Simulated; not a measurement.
# RbPd: the cost of one run

Method: DFT PBE, scalar-relativistic, plane waves, PAW.

### Step 1. The structure to begin with

The structure is monoclinic, space group C2/m (No. 12). The conventional cell has a = 12.546 Å, b = 5.196 Å, c = 4.338 Å, α = 90.00°, β = 90.93°, γ = 90.00°. Rb (site symmetry m) is surrounded by 7 Pd at 3.53 to 3.84 Å. Pd (site symmetry m) is surrounded by 2 Pd at 2.59 Å.

Coordinates:

```cif
data_structure
_symmetry_space_group_name_H-M 'C2/m'
_symmetry_Int_Tables_number 12
_cell_length_a 12.5457
_cell_length_b 5.1960
_cell_length_c 4.3377
_cell_angle_alpha 90.000
_cell_angle_beta 90.932
_cell_angle_gamma 90.000
_cell_volume 282.72
loop_
_atom_site_label
_atom_site_type_symbol
_atom_site_symmetry_multiplicity
_atom_site_Wyckoff_symbol
_atom_site_fract_x
_atom_site_fract_y
_atom_site_fract_z
_atom_site_occupancy
Rb1 Rb 4 i 0.63724 0.00000 0.25924 1
Pd1 Pd 4 i 0.94350 0.00000 0.24732 1
```

The cell is invented: species swapped into a database cell of BaSi (C2/m, No. 12), with Rb on the Ba sites and Pd on the Si sites. Its size is a rough estimate.

### Step 2. Probe: one point on a coarse mesh

Input file input.yaml:

```yaml
crystal:
  lattice:
    - [6.272847, -2.59800012, 0.0]
    - [6.272847, 2.59800012, 0.0]
    - [-0.07055689, 0.0, 4.33708804]
  atoms:
    - { symbol: Rb, position: [0.63723551, 0.63723551, 0.25923651] }
    - { symbol: Rb, position: [0.36276449, 0.36276449, 0.74076349] }
    - { symbol: Pd, position: [0.94350497, 0.94350497, 0.2473235] }
    - { symbol: Pd, position: [0.05649503, 0.05649503, 0.7526765] }
basis:
  ecutwfc: 420
kpoints:
  mp_grid: { grid: [4, 4, 4] }
hamiltonian:
  xc: pbe
scf:
  occupations: { method: gaussian, width: 0.1 }
  lower_state_search: "off"
output:
  forces: true
  stress: true
  eigenvalues: true
```

Started as:

```console
> dft run input.yaml --threads 1 --pin off --max-ram 2560MiB --backend cpu --events-out ev --progress --plain --runs-dir out
```

What time and memory should one allow on 1 thread of Intel Xeon 6975P-C (Granite Rapids), shared host?

About 4 s, with a peak of 0.41 GiB.
